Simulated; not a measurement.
# Ta3Sn: the cost of one run

Method: DFT, PBE, plane-wave PAW, default files, scalar-relativistic, as far as a step names no other.

## 1. The system as given

The structure is cubic, space group Pm-3n (No. 223). The conventional cell has a = 5.276 Å, b = 5.276 Å, c = 5.276 Å, α = 90.00°, β = 90.00°, γ = 90.00°. Ta (site symmetry -4m2) is surrounded by 2 Ta at 2.64 Å and 4 Sn at 2.95 Å. Sn (site symmetry m-3) has 12 Ta at 2.95 Å as nearest neighbours.

As a file:

```cif
data_structure
_symmetry_space_group_name_H-M 'P 1'
_symmetry_Int_Tables_number 1
_cell_length_a 5.2760
_cell_length_b 5.2760
_cell_length_c 5.2760
_cell_angle_alpha 90.000
_cell_angle_beta 90.000
_cell_angle_gamma 90.000
_cell_volume 146.86
loop_
_atom_site_label
_atom_site_type_symbol
_atom_site_fract_x
_atom_site_fract_y
_atom_site_fract_z
_atom_site_occupancy
Ta1 Ta 0.25000 0.00000 0.50000 1
Ta2 Ta 0.50000 0.75000 0.00000 1
Ta3 Ta 0.75000 0.00000 0.50000 1
Ta4 Ta 0.50000 0.25000 0.00000 1
Ta5 Ta 0.00000 0.50000 0.75000 1
Ta6 Ta 0.00000 0.50000 0.25000 1
Sn1 Sn 0.00000 0.00000 0.00000 1
Sn2 Sn 0.50000 0.50000 0.50000 1
```

The earlier run gave: no gap over 0.1 eV on the mesh, largest force 0.000 eV/Å, pressure 4.9 GPa.

The printed gradients, by site:

| site | atoms | first shell | V_zz (10²¹ V/m²) | η | C_Q (MHz) |
| --- | --- | --- | --- | --- | --- |
| Ta | 1, 2, 3, 4, … | 10 Ta at 2.64–3.23 Å, 4 Sn at 2.95 Å | -1.75 | 0.00 | -134 (¹⁸¹Ta) |
| Sn | 7, 8 | 12 Ta at 2.95 Å | 0.00 | – | – |

Conventions: |V_zz| ≥ |V_yy| ≥ |V_xx|, η = (V_xx − V_yy)/V_zz, C_Q = eQV_zz/h. Nuclear quadrupole moments: year-2017 set (Pyykkö). A dash under C_Q marks elements without a common quadrupolar isotope.

## 2. A check on settings: scf.mixing.preconditioner = kerker_dos

File input.yaml:

```yaml
crystal:
  lattice:
    - [5.276, 0.0, 0.0]
    - [0.0, 5.276, 0.0]
    - [0.0, 0.0, 5.276]
  atoms:
    - { symbol: Ta, position: [0.25, 0.0, 0.5] }
    - { symbol: Ta, position: [0.5, 0.75, 0.0] }
    - { symbol: Ta, position: [0.75, 0.0, 0.5] }
    - { symbol: Ta, position: [0.5, 0.25, 0.0] }
    - { symbol: Ta, position: [0.0, 0.5, 0.75] }
    - { symbol: Ta, position: [0.0, 0.5, 0.25] }
    - { symbol: Sn, position: [0.0, 0.0, 0.0] }
    - { symbol: Sn, position: [0.5, 0.5, 0.5] }
kpoints:
  mp_grid: { grid: [5, 5, 5] }
scf:
  occupations: { method: fermi_dirac, width: 0.05 }
  mixing: { preconditioner: kerker_dos }
hamiltonian:
  xc: pbe
  pseudopotentials: { kind: paw }
output:
  forces: true
  stress: true
  populations: true
  efg:
    quadrupole_moments_barn: { Ta: 3.17, Sn: -0.132 }
    contact_densities: true
```

The run is started by

```bash
dft run input.yaml --threads 4 --pin off --max-ram 8192MiB --backend cpu --events-out ev --progress --plain --runs-dir out
```

What time and memory should one allow on 4 threads of an x86-64 CPU, shared host?

About 3.5 s, with a peak of 0.74 GiB.
